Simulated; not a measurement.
## AlH₇SSi₂, SMILES [AlH2][SiH]([SiH3])S: a geometry optimisation

Computed with the DFT code, driven from Python.

The script, `opt.py`:
```python
import dft as az
from ase import Atoms
import numpy as np

BASIS_SET = "def2-SVP"
XC = "CAM-B3LYP"


def main() -> None:
    atoms = Atoms(["Al", "Si", "Si", "S", "H", "H", "H", "H", "H", "H", "H"], positions=[
        (-0.9707, 1.8663, -0.7071),
        (-0.0269, -0.2292, -0.6843),
        (1.0138, -0.4978, 1.2428),
        (-1.4698, -1.7172, -0.8802),
        (-1.8595, 2.3709, -2.0103),
        (-0.853, 2.9009, 0.5343),
        (0.9594, -0.345, -1.7902),
        (1.702, -1.8164, 1.2825),
        (0.089, -0.3561, 2.4038),
        (2.0885, 0.5331, 1.4122),
        (-0.6075, -2.7664, -0.783),
    ])
    system = az.Crystal.molecule_from_ase(atoms)

    calc = system.calculation().basis(gaussian=BASIS_SET).functional(XC)
    symbols = [site.symbol for site in system.cartesian_sites]
    start = np.array([site.position_ang for site in system.cartesian_sites], dtype=float)
    def progress(event):
        if event["event"] == "relax_step":
            row = event["data"]
            print(f"step {row['step']:3d}  E = {row['lagrangian_ev']:.6f} eV  max force {row['allowed_force_max_ev_ang']:.4f} eV/A")


    summary = calc.relax(force_tolerance=0.01, max_steps=100).session().plan().execute(on_event=progress).report
    end = np.array(summary["positions_ang"])

    print(f"E = {summary['free_energy_ev']:.6f} eV = {summary['free_energy_ev'] / 27.211386246:.7f} Ha")
    print("converged:", summary["converged"], " doubts:", summary["published_state_doubts"] or "none")

    print("bond        before    after (A)")
    for i, j in [(0, 1), (0, 4), (0, 5), (1, 2), (1, 3), (1, 6), (2, 7), (2, 8), (2, 9), (3, 10)]:
        d0, d1 = (np.linalg.norm(xyz[i] - xyz[j]) for xyz in (start, end))
        print(f"{symbols[i]}{i}-{symbols[j]}{j}".ljust(10), f"{d0:8.4f} {d1:8.4f}")
    with open("alh7ssi2_opt.xyz", "w") as handle:
        handle.write(f"{len(symbols)}\nrelaxed AlH7SSi2\n")
        handle.writelines(f"{s:2s} {x:11.6f} {y:11.6f} {z:11.6f}\n" for s, (x, y, z) in zip(symbols, end))


if __name__ == "__main__":
    main()
```

```console
$ python opt.py
step   1  E = -33291.032097 eV  max force 2.1173 eV/A
step   2  E = -33291.412862 eV  max force 0.4275 eV/A
step   3  E = -33291.428526 eV  max force 0.2018 eV/A
step   4  E = -33291.438951 eV  max force 0.0759 eV/A
step   5  E = -33291.444366 eV  max force 0.1467 eV/A
step   6  E = -33291.447032 eV  max force 0.1956 eV/A
step   7  E = -33291.448837 eV  max force 0.1036 eV/A
step   8  E = -33291.450327 eV  max force 0.1088 eV/A
step   9  E = -33291.451883 eV  max force 0.1176 eV/A
step  10  E = -33291.454339 eV  max force 0.0756 eV/A
step  11  E = -33291.454473 eV  max force 0.2011 eV/A
step  12  E = -33291.457866 eV  max force 0.1083 eV/A
step  13  E = -33291.458325 eV  max force 0.1087 eV/A
step  14  E = -33291.461621 eV  max force 0.0383 eV/A
step  15  E = -33291.460594 eV  max force 0.1712 eV/A
step  16  E = -33291.443785 eV  max force 0.4436 eV/A
step  17  E = -33291.462678 eV  max force 0.0147 eV/A
step  18  E = -33291.463893 eV  max force 0.0471 eV/A
step  19  E = -33291.463995 eV  max force 0.1004 eV/A
step  20  E = -33291.464426 eV  max force 0.0842 eV/A
step  21  E = -33291.465661 eV  max force 0.0126 eV/A
step  22  E = -33291.465914 eV  max force 0.0327 eV/A
step  23  E = -33291.466270 eV  max force 0.0423 eV/A
step  24  E = -33291.466482 eV  max force 0.0325 eV/A
step  25  E = -33291.466634 eV  max force 0.0171 eV/A
step  26  E = -33291.466691 eV  max force 0.0164 eV/A
step  27  E = -33291.466687 eV  max force 0.0154 eV/A
step  28  E = -33291.466722 eV  max force 0.0047 eV/A
step  29  E = -33291.466726 eV  max force 0.0030 eV/A
E = -33291.466881 eV = -1223.4388421 Ha
converged: True  doubts: none
bond        before    after (A)
Al0-Si1      2.2983   2.4506
Al0-H4       1.6562   1.5819
Al0-H5       1.6203   1.5839
Si1-Si2      2.2066   2.3484
Si1-S3       2.0819   2.1720
Si1-H6       1.4863   1.4966
Si2-H7       1.4879   1.4909
Si2-H8       1.4911   1.4907
Si2-H9       1.4988   1.4914
S3-H10       1.3616   1.3501
```

It writes `alh7ssi2_opt.xyz`:
```text
11
relaxed AlH7SSi2
Al   -1.104169    1.998981   -0.798675
Si    0.093219   -0.137144   -0.704269
Si    1.021453   -0.601073    1.402410
S    -1.347437   -1.694078   -1.171107
H    -2.652952    2.049662   -1.116411
H    -0.305222    3.337485   -0.517748
H     1.214672   -0.146895   -1.695251
H     1.553545   -1.993369    1.434624
H    -0.024469   -0.473502    2.456939
H     2.130447    0.343782    1.721329
H    -0.513787   -2.740749   -0.991341
```

Caveats:
- Total energies depend on the basis set; only differences at equal settings carry meaning.
- The end point is the stationary point reached from this start; no frequency run checks that it is a minimum, and the basis set is modest.
- The whole script took 2.4 min on 1 thread of Intel(R) Xeon(R) Platinum 8375C CPU @ 2.90GHz (Ice Lake) (shared host), peak memory 0.4 GiB.

(Lines on the test bed's own set-up are left out of the output.)
